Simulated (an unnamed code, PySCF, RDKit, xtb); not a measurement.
**Isomers of ZrCl4, a sample narrowed down**

Which of a sample of isomers of ZrCl4 is the most stable in the gas at 298.15 K, and what are its properties? The sample is small against all isomers, and the most stable one of this formula need not be in it. One structure proposed beforehand is put among the starts (marked given), to see whether the search confirms or beats it.

Plan: many cheap relaxations first (GFN2-xTB), then density-functional screening, relaxation at PBE0-D4/def2-SVP, vibrations and a final energy. The numbers are computed, not measured.

1 further run of the same task is left out (it didn't finish).

### Step 1. Candidates

Isomers were drawn by moving bonds and hydrogen atoms under normal valences; this is a sample, not all of them. O–O, O–halogen and N–halogen bonds and N–N–N chains are not drawn. That gives 1 candidate.

```tsv
label	SMILES	spin
c788	[Cl][Zr]([Cl])([Cl])[Cl]	singlet
```

Candidates are built by distance geometry, with a force field where one applies, in up to four conformers (letters a to d). 6 more come from a given structure, shaken or with two atoms exchanged.

### Step 2. Search with GFN2-xTB

All 8 starts are relaxed the same way. One of them, c589 (given structure with two atoms exchanged), in full:

File start.xyz:

```xyz
5
c589
Cl    -0.107850    -0.224250     2.237220
Cl     1.502840    -1.458180    -0.829890
Cl     0.000550     0.000050    -0.000320
Cl     0.628140     2.100460    -0.514380
Zr    -2.023690    -0.418070    -0.892630
```

The run is started by

```sh
$ xtb start.xyz --gfn 2 --opt
```

The log of the run, shortened:

```text
* xtb version 6.7.1
[...]
          :  # basis functions                  50          :
[...]
          :  # electrons                        32          :
[...]
          :  Hamiltonian                  GFN2-xTB          :
[...]
          :  net charge                          0          :
          :  unpaired electrons                  0          :
[...]
   *** convergence criteria satisfied after 28 iterations ***
[...]
   *** GEOMETRY OPTIMIZATION CONVERGED AFTER 23 ITERATIONS ***
[...]
   *** convergence criteria satisfied after 3 iterations ***
[...]
         ::                     SUMMARY                     ::
         :::::::::::::::::::::::::::::::::::::::::::::::::::::
         :: total energy             -20.079029594222 Eh    ::
         :: gradient norm              0.000270742511 Eh/a0 ::
         :: HOMO-LUMO gap              3.132876709595 eV    ::
         ::.................................................::
         :: SCC energy               -20.123433720265 Eh    ::
         :: -> isotropic ES            0.057223873209 Eh    ::
         :: -> anisotropic ES         -0.000109290240 Eh    ::
         :: -> anisotropic XC         -0.000021787227 Eh    ::
         :: -> dispersion             -0.005381190499 Eh    ::
         :: repulsion energy           0.044404126043 Eh    ::
         :: add. restraining           0.000000000000 Eh    ::
         :: total charge               0.000000000000 e     ::
         :::::::::::::::::::::::::::::::::::::::::::::::::::::
[...]
        16        2.0000           -0.4616079             -12.5610 (HOMO)
        17                         -0.3464768              -9.4281 (LUMO)
[...]
     #   Z          covCN         q      C6AA      α(0)
     1  17 Cl       0.735    -0.288   108.084    15.902
     2  17 Cl       0.735    -0.288   108.084    15.902
     3  17 Cl       0.735    -0.288   108.067    15.901
     4  17 Cl       0.735    -0.288   108.085    15.902
     5  40 Zr       2.940     1.152   100.181    24.084
[...]
     #   Z sym  total        # sym  WBO       # sym  WBO       # sym  WBO
 ---------------------------------------------------------------------------
     1  17 Cl   1.246 --     5 Zr   1.116
     2  17 Cl   1.246 --     5 Zr   1.116
     3  17 Cl   1.247 --     5 Zr   1.117
     4  17 Cl   1.246 --     5 Zr   1.116
     5  40 Zr   4.464 --     3 Cl   1.117     2 Cl   1.116     1 Cl   1.116
                             4 Cl   1.116
 ---------------------------------------------------------------------------
[...]
molecular dipole:
                 x           y           z       tot (Debye)
 q only:        0.000      -0.001      -0.001
   full:       -0.002      -0.001      -0.003       0.009
molecular quadrupole (traceless):
[...]
          | TOTAL ENERGY              -20.079029594222 Eh   |
          | GRADIENT NORM               0.000270742511 Eh/α |
          | HOMO-LUMO GAP               3.132876709595 eV   |
           -------------------------------------------------
[...]
```

### Step 3. What the search left

8 of the 8 relaxations converged; 6 ended on a minimum already found. 2 distinct structures remain:

```tsv
label	start	SMILES after	spin	energy (kcal/mol)
c788a	given	[Cl][Zr]([Cl])([Cl])[Cl]	singlet	0.0
c512	altered	[Cl][Zr]([Cl])([Cl])[Cl]	triplet	76.2
```

GFN2-xTB has no spin polarisation, so it can't rank spin states and is rough for open shells.

### Step 4. Second filter: single points

A choice of the minima (the low ones first, few conformers of a pattern, up to a cap) and the lowest that fell apart get a single point at r2SCAN-D4/def2-SVP on the tight-binding geometry, and one at HF/STO-3G for comparison. The first, c788a:

File input.yaml:

```yaml
crystal:
  periodic: [false, false, false]
  atoms:
    - symbol: Cl
      position_ang: [-0.107850, -0.224250, 2.237220]
    - symbol: Cl
      position_ang: [1.502840, -1.458180, -0.829890]
    - symbol: Cl
      position_ang: [-2.023690, -0.418070, -0.892630]
    - symbol: Cl
      position_ang: [0.628140, 2.100460, -0.514380]
    - symbol: Zr
      position_ang: [0.000550, 0.000050, -0.000320]
basis:
  gaussian: {orbitals: def2-SVP}
hamiltonian: {xc: r2scan, dispersion: d4}
scf: {lower_state_search: "off"}
output: {orbitals: {seedname: orbitals}}
```

The run is started by

```sh
$ dft run input.yaml --threads 2 --pin off --max-ram 5220MiB --events-out events.jsonl --progress --plain --runs-dir runs
```

The log of the run:

```text
Warning: RAYON_NUM_THREADS=2 ignored (pool sized by the plan → 2); use --threads N
Functional definition: r2SCAN
  name "r2SCAN"
  parameter k0 = 0.174
  parameter k1 = 0.065
  parameter a1 = 4.9479
  exchange = r2scan_x(k0 = k0, k1 = k1, a1 = a1)
  correlation = r2scan_c
these checks for a lower state are left out or cut short: stability, starts, cluster_reference, orbital_swaps, neighbouring_geometries, increment
1058 factors; their error is unknown
mean field evaluation 1: about -51361.2662 eV, gradient 1.7e1 eV
mean field evaluation 2: about -51361.5223 eV, gradient 1.3e1 eV
mean field evaluation 4: about -51361.9441 eV, gradient 6.3e-1 eV
mean field evaluation 8: about -51361.8869 eV, gradient 3.8e-3 eV
mean field -51361.88693907 eV, -1887.5145306735 hartree, gradient 2.2e-6 eV, S^2 0.000000; 0 other end points of the search recorded, 0 dependent functions left out
reference -51361.88697100 eV, -1887.5145318470 hartree; 40, 40 occupied and 63, 63 virtual orbitals, 1058 factors
Total energy: -51361.94062419 eV, -1887.5165035652 hartree
Checks for a lower state left out: stability, starts, cluster_reference, orbital_swaps, neighbouring_geometries, increment
```

Wall time 1.6 s (2 threads of Intel Xeon 6975P-C (Granite Rapids), shared host).

Relative energies in kcal/mol, each column from its lowest structure that stays in one piece:

```tsv
label	SMILES	spin	GFN2-xTB	HF/STO-3G	r2SCAN-D4/def2-SVP
c788a	[Cl][Zr]([Cl])([Cl])[Cl]	singlet	0.0	0.0	0.0
c512	[Cl][Zr]([Cl])([Cl])[Cl]	triplet	76.2	143.5	115.0
```

### Step 5. Relaxing the best candidates

2 candidates are relaxed at PBE0-D4/def2-SVP (chosen among the lowest in one piece, with other spins of them). The first, c788a:

Edit input.yaml of step 4 so:

```diff
@@ -1 +1,4 @@
+basis:
+  gaussian:
+    orbitals: def2-SVP
 crystal:
@@ -13,6 +16,8 @@
       position_ang: [0.000550, 0.000050, -0.000320]
-basis:
-  gaussian: {orbitals: def2-SVP}
-hamiltonian: {xc: r2scan, dispersion: d4}
-scf: {lower_state_search: "off"}
-output: {orbitals: {seedname: orbitals}}
+hamiltonian:
+  xc: {name: PBE0}
+  dispersion: d4
+scf:
+  lower_state_search: "off"
+relax:
+  f_tol: 0.003
```

The run is started by

```sh
$ dft run input.yaml --threads 2 --pin off --max-ram 5220MiB --events-out events.jsonl --progress --plain --runs-dir runs
```

The log of the run, shortened:

```text
Warning: RAYON_NUM_THREADS=2 ignored (pool sized by the plan → 2); use --threads N
[...]
Functional definition: PBE0
  name "PBE0"
[...]
1031 factors; integrals over basis functions are off by at most 2.2e-4 eV
[...]
mean field -51347.32437230 eV, -1886.9793662155 hartree, gradient 1.2e-6 eV, S^2 0.000000; 0 other end points of the search recorded, 0 dependent functions left out
[...]
reference -51347.32443495 eV, -1886.9793685179 hartree; 40, 40 occupied and 63, 63 virtual orbitals, 1031 factors
relax step   1: F+E_penalty+E_count = -51347.53016758 eV  Δ(F+E_penalty+E_count) = +0.000e0 eV  max|allowed force component| = 1.486e0 eV/Å  Δτ_max = 0.0000 Å  (13 SCF iters, accepted)
[...]
relax step   3: F+E_penalty+E_count = -51347.72912201 eV  Δ(F+E_penalty+E_count) = -2.520e-2 eV  max|allowed force component| = 1.566e-2 eV/Å  Δτ_max = 0.0274 Å  (18 SCF iters, accepted)
[...]
relax step   4: F+E_penalty+E_count = -51347.72914736 eV  Δ(F+E_penalty+E_count) = -2.536e-5 eV  max|allowed force component| = 2.027e-4 eV/Å  Δτ_max = 0.0009 Å  (13 SCF iters, accepted)
Total energy: -51347.72921020 eV, -1886.9942437338 hartree
Atom 0 at    -0.110233    -0.231336     2.307196 Å, force     0.000052    -0.000017     0.000101 eV/Å
Atom 1 at     1.549021    -1.502743    -0.855266 Å, force    -0.000155     0.000203     0.000084 eV/Å
Atom 2 at    -2.086624    -0.431087    -0.921402 Å, force    -0.000075    -0.000031    -0.000093 eV/Å
Atom 3 at     0.647794     2.165176    -0.530509 Å, force     0.000017    -0.000140     0.000000 eV/Å
Atom 4 at     0.000032     0.000000    -0.000020 Å, force     0.000161    -0.000015    -0.000093 eV/Å
Dipole moment:     0.000016    -0.000001    -0.000009 e Å
Checks for a lower state left out: stability, starts, cluster_reference, orbital_swaps, neighbouring_geometries, increment
```

Wall time 8.7 s (2 threads of Intel Xeon 6975P-C (Granite Rapids), shared host).

Energy change by step (eV): 0.0000, -0.1738, -0.1990, -0.1990.

After the run. Bond lengths: Cl1–Zr5 2.321 Å, Cl2–Zr5 2.321 Å, Cl3–Zr5 2.321 Å, Cl4–Zr5 2.321 Å. Angles: Cl1–Zr5–Cl2 109.5°, Cl1–Zr5–Cl3 109.5°, Cl1–Zr5–Cl4 109.5°, Cl2–Zr5–Cl3 109.5°, Cl2–Zr5–Cl4 109.5°, Cl3–Zr5–Cl4 109.5°.

### Step 6. Ranking at PBE0-D4/def2-SVP

```tsv
label	spin	r2SCAN-D4/def2-SVP (kcal/mol)	PBE0-D4/def2-SVP, relaxed (kcal/mol)	time
c788a	singlet	0.0	0.0	8.7 s
c512	triplet	115.0	89.1	3 min
```

c788a: Bond lengths: Cl1–Zr5 2.321 Å, Cl2–Zr5 2.321 Å, Cl3–Zr5 2.321 Å, Cl4–Zr5 2.321 Å. Angles: Cl1–Zr5–Cl2 109.5°, Cl1–Zr5–Cl3 109.5°, Cl1–Zr5–Cl4 109.5°, Cl2–Zr5–Cl3 109.5°, Cl2–Zr5–Cl4 109.5°, Cl3–Zr5–Cl4 109.5°.

c512: Bond lengths: Cl1–Zr5 2.531 Å, Cl2–Zr5 2.335 Å, Cl3–Zr5 2.335 Å, Cl4–Zr5 2.531 Å. Angles: Cl1–Zr5–Cl2 116.1°, Cl1–Zr5–Cl3 116.2°, Cl1–Zr5–Cl4 62.2°, Cl2–Zr5–Cl3 118.1°, Cl2–Zr5–Cl4 116.2°, Cl3–Zr5–Cl4 116.1°.

### Step 7. Vibrations and thermal terms

The lowest few in one piece go on as finalists. Harmonic vibrations at PBE0-D4/def2-SVP test each finalist and give the zero-point energy and the thermal terms. The first, c788a:

File input.yaml:

```yaml
crystal:
  periodic: [false, false, false]
  atoms:
    - {symbol: Cl, position_ang: [-0.110233, -0.231336, 2.307196]}
    - {symbol: Cl, position_ang: [1.549021, -1.502743, -0.855266]}
    - {symbol: Cl, position_ang: [-2.086624, -0.431087, -0.921402]}
    - {symbol: Cl, position_ang: [0.647794, 2.165176, -0.530509]}
    - {symbol: Zr, position_ang: [0.000032, 0.000000, -0.000020]}
basis:
  gaussian:
    orbitals: def2-SVP
scf:
  lower_state_search: off
hamiltonian:
  xc: {name: PBE0}
  dispersion: d4
phonons: {}
```

The run is started by

```sh
$ dft run input.yaml --threads 2 --pin off --max-ram 5220MiB --events-out events.jsonl --progress --plain --runs-dir runs
```

The log of the run, shortened:

```text
Warning: RAYON_NUM_THREADS=2 ignored (pool sized by the plan → 2); use --threads N
[... 2 set-up lines as earlier in the session ...]
[...]
1031 factors; integrals over basis functions are off by at most 1.2e-4 eV
[...]
mean field -51347.53171935 eV, -1886.9869860791 hartree, gradient 8.7e-6 eV, S^2 0.000000; 0 other end points of the search recorded, 0 dependent functions left out
[...]
reference -51347.53178218 eV, -1886.9869883881 hartree; 40, 40 occupied and 63, 63 virtual orbitals, 1031 factors
[...]
1031 factors; integrals over basis functions are off by at most 1.2e-4 eV
[...]
mean field -51347.53171386 eV, -1886.9869858775 hartree, gradient 1.5e-6 eV, S^2 0.000000; 0 other end points of the search recorded, 0 dependent functions left out
[...]
reference -51347.53177670 eV, -1886.9869881865 hartree; 40, 40 occupied and 63, 63 virtual orbitals, 1031 factors
[...]
mean field -51347.53164276 eV, -1886.9869832645 hartree, gradient 2.1e-6 eV, S^2 0.000000; 0 other end points of the search recorded, 0 dependent functions left out
[...]
reference -51347.53170559 eV, -1886.9869855735 hartree; 40, 40 occupied and 63, 63 virtual orbitals, 1031 factors
Total energy: -51347.72921024 eV, -1886.9942437355 hartree
Atom 0 at    -0.110233    -0.231336     2.307196 Å, force     0.000051    -0.000017     0.000103 eV/Å
Atom 1 at     1.549021    -1.502743    -0.855266 Å, force    -0.000149     0.000197     0.000079 eV/Å
Atom 2 at    -2.086624    -0.431087    -0.921402 Å, force    -0.000067    -0.000029    -0.000090 eV/Å
Atom 3 at     0.647794     2.165176    -0.530509 Å, force     0.000016    -0.000140    -0.000001 eV/Å
Atom 4 at     0.000032     0.000000    -0.000020 Å, force     0.000149    -0.000010    -0.000091 eV/Å
Dipole moment:     0.000017    -0.000001    -0.000010 e Å
Vibrations: 94.79 94.79 103.38 103.38 103.38 378.04 432.14 432.15 432.15 cm⁻¹, zero-point energy 0.134783 eV
Checks for a lower state left out: stability, starts, cluster_reference, orbital_swaps, neighbouring_geometries, increment
```

Wall time 36 s (2 threads of Intel Xeon 6975P-C (Granite Rapids), shared host).

### Step 8. Zero-point energy and free-energy terms

At 298.15 K and 1 atm, ideal gas, rigid rotor and harmonic oscillator:

```tsv
label	SMILES	spin	point group	lowest mode (cm⁻¹)	zero-point (kcal/mol)	G − E (kcal/mol)
c788a	[Cl][Zr]([Cl])([Cl])[Cl]	singlet	Td	95	3.1	-17.8
c512	[Cl][Zr]([Cl])([Cl])[Cl]	triplet	C2v	41	2.7	-20.6
```

### Step 9. Energies at the top level

Single points at CCSD(T)/def2-SVP + MP2/def2-TZVPP - MP2/def2-SVP on the refined geometries decide the order.

c788a, CCSD(T)/def2-SVP:

Edit input.yaml of step 7 so:

```diff
@@ -11,7 +11,4 @@
     orbitals: def2-SVP
-scf:
-  lower_state_search: off
-hamiltonian:
-  xc: {name: PBE0}
-  dispersion: d4
-phonons: {}
+correlation:
+  method: ccsd_t
+  frozen_orbitals: {Cl: 5, Zr: 0}
```

The run is started by

```sh
$ dft run input.yaml --threads 2 --pin off --max-ram 5220MiB --events-out events.jsonl --progress --plain --runs-dir runs
```

The log of the run, shortened:

```text
Warning: RAYON_NUM_THREADS=2 ignored (pool sized by the plan → 2); use --threads N
Functional definition: HF
  name "HF"
[...]
962 factors; integrals over basis functions are off by at most 8.7e-4 eV
[...]
mean field -51274.06270631 eV, -1884.2870496490 hartree, gradient 7.1e-6 eV, S^2 0.000000; 0 other end points of the search recorded, 0 dependent functions left out
20 core orbitals not correlated: weight in the atoms' cores, before any rotation towards them, 1.000 or more for the frozen orbitals, at most 0.000 for the correlated occupied ones
reference -51274.06270631 eV, -1884.2870496490 hartree; 20, 20 occupied and 63, 63 virtual orbitals, 962 factors
second order -20.89389699 eV of doubles, -0.00000000 eV of singles
cycle   1  -21.24693134 eV  change   -3.5e-1 eV  update   1.6e-1
[...]
cycle   9  -21.86951262 eV  change   -2.7e-5 eV  update   2.0e-5
perturbative correction -0.72616220 eV, -0.0266859687 hartree
Total energy: -51296.65838113 eV, -1885.1174253826 hartree
```

Wall time 4.8 s (2 threads of Intel Xeon 6975P-C (Granite Rapids), shared host).

### Step 10. c788a at MP2/def2-TZVPP

Edit input.yaml of step 9 so:

```diff
@@ -9,6 +9,3 @@
 basis:
-  gaussian:
-    orbitals: def2-SVP
-correlation:
-  method: ccsd_t
-  frozen_orbitals: {Cl: 5, Zr: 0}
+  gaussian: {orbitals: def2-TZVPP}
+correlation: {method: mp2, frozen_orbitals: {Cl: 5, Zr: 0}}
```

The run is started by

```sh
$ dft run input.yaml --threads 2 --pin off --max-ram 5220MiB --events-out events.jsonl --progress --plain --runs-dir runs
```

The log of the run:

```text
Warning: RAYON_NUM_THREADS=2 ignored (pool sized by the plan → 2); use --threads N
[... 2 set-up lines as earlier in the session ...]
  exchange = exact_x
  correlation = 0
1388 factors; integrals over basis functions are off by at most 5.2e-4 eV
mean field evaluation 1: about -51288.1541 eV, gradient 3.2e1 eV
mean field evaluation 2: about -51288.3448 eV, gradient 3.2e1 eV
mean field evaluation 4: about -51291.4180 eV, gradient 1.9e0 eV
mean field evaluation 8: about -51291.4538 eV, gradient 1.9e-1 eV
mean field -51291.45412150 eV, -1884.9261723689 hartree, gradient 2.3e-6 eV, S^2 0.000000; 0 other end points of the search recorded, 0 dependent functions left out
20 core orbitals not correlated: weight in the atoms' cores, before any rotation towards them, 1.000 or more for the frozen orbitals, at most 0.000 for the correlated occupied ones
reference -51291.45412150 eV, -1884.9261723689 hartree; 20, 20 occupied and 184, 184 virtual orbitals, 1388 factors
second order -29.79246681 eV of doubles, -0.00000000 eV of singles
Total energy: -51321.24658831 eV, -1886.0210253302 hartree
```

Run time: 5.4 s. Hardware: 2 threads of Intel Xeon 6975P-C (Granite Rapids), shared host; peak memory 0.57 GiB.

### Step 11. c512 at CCSD(T)/def2-SVP

File input.yaml:

```yaml
crystal:
  periodic: [false, false, false]
  atoms:
    - {symbol: Cl, position_ang: [0.129136, 0.544982, 2.136455]}
    - {symbol: Cl, position_ang: [2.098309, 0.041621, -1.458154]}
    - {symbol: Cl, position_ang: [-1.770575, 1.080398, -1.492806]}
    - {symbol: Cl, position_ang: [-0.496817, -1.803653, 1.173876]}
    - {symbol: Zr, position_ang: [0.039936, 0.136662, -0.359371]}
basis:
  gaussian:
    orbitals: def2-SVP
total_charge: 0
magnetization:
  spin_polarized: true
  initial_magnetization: 2
correlation:
  method: ccsd_t
  frozen_orbitals: {Cl: 5, Zr: 0}
scf:
  omitted_lower_state_checks: [cluster_reference]
```

The run is started by

```sh
$ dft run input.yaml --threads 2 --pin off --max-ram 5220MiB --events-out events.jsonl --progress --plain --runs-dir runs
```

The log of the run, shortened:

```text
Warning: RAYON_NUM_THREADS=2 ignored (pool sized by the plan → 2); use --threads N
[... 2 set-up lines as earlier in the session ...]
[...]
966 factors; integrals over basis functions are off by at most 7.8e-4 eV
[...]
mean field -51270.64420269 eV, -1884.1614219582 hartree, gradient 2.7e-6 eV, S^2 2.017881; 8 other end points of the search recorded, 0 dependent functions left out
20 core orbitals not correlated: weight in the atoms' cores, before any rotation towards them, 1.000 or more for the frozen orbitals, at most 0.000 for the correlated occupied ones
reference -51270.64420269 eV, -1884.1614219582 hartree; 21, 19 occupied and 62, 64 virtual orbitals, 966 factors
second order -19.90805406 eV of doubles, -0.00000000 eV of singles
cycle   1  -20.68025598 eV  change   -7.7e-1 eV  update   1.3e-1
[...]
cycle  13  -21.25533734 eV  change   -2.0e-5 eV  update   2.2e-5
perturbative correction -0.62028900 eV, -0.0227952003 hartree
Total energy: -51292.51982903 eV, -1884.9653363983 hartree
Checks for a lower state left out: cluster_reference
```

Run time: 32 s. Hardware: 2 threads of Intel Xeon 6975P-C (Granite Rapids), shared host; peak memory 0.9 GiB.

### Step 12. Free energies and the winner

Energies in kcal/mol from c788a; G adds the thermal terms to the CCSD(T)/def2-SVP + MP2/def2-TZVPP - MP2/def2-SVP energy. The columns left of the relaxed level are at the tight-binding geometries.

```tsv
label	SMILES	spin	HF/STO-3G	r2SCAN-D4/def2-SVP	PBE0-D4/def2-SVP	HF/def2-SVP	MP2/def2-SVP	CCSD(T)/def2-SVP + MP2/def2-TZVPP - MP2/def2-SVP	G	share at equilibrium	T1
c788a	[Cl][Zr]([Cl])([Cl])[Cl]	singlet	0.0	0.0	0.0	0.0	0.0	0.0	0.0	100.0 %	0.016
c512	[Cl][Zr]([Cl])([Cl])[Cl]	triplet	143.5	115.0	89.1	78.8	101.6	95.1	92.3	< 0.1 %	0.018
```

Lowest found: c788a, `[Cl][Zr]([Cl])([Cl])[Cl]`, a singlet of point group Td. Bond lengths: Cl1–Zr5 2.321 Å, Cl2–Zr5 2.321 Å, Cl3–Zr5 2.321 Å, Cl4–Zr5 2.321 Å. Angles: Cl1–Zr5–Cl2 109.5°, Cl1–Zr5–Cl3 109.5°, Cl1–Zr5–Cl4 109.5°, Cl2–Zr5–Cl3 109.5°, Cl2–Zr5–Cl4 109.5°, Cl3–Zr5–Cl4 109.5°.

```xyz
5

Cl   -0.1102   -0.2313    2.3072
Cl    1.5490   -1.5027   -0.8553
Cl   -2.0866   -0.4311   -0.9214
Cl    0.6478    2.1652   -0.5305
Zr    0.0000    0.0000    0.0000
```

(Continued in part 2 of 2.)
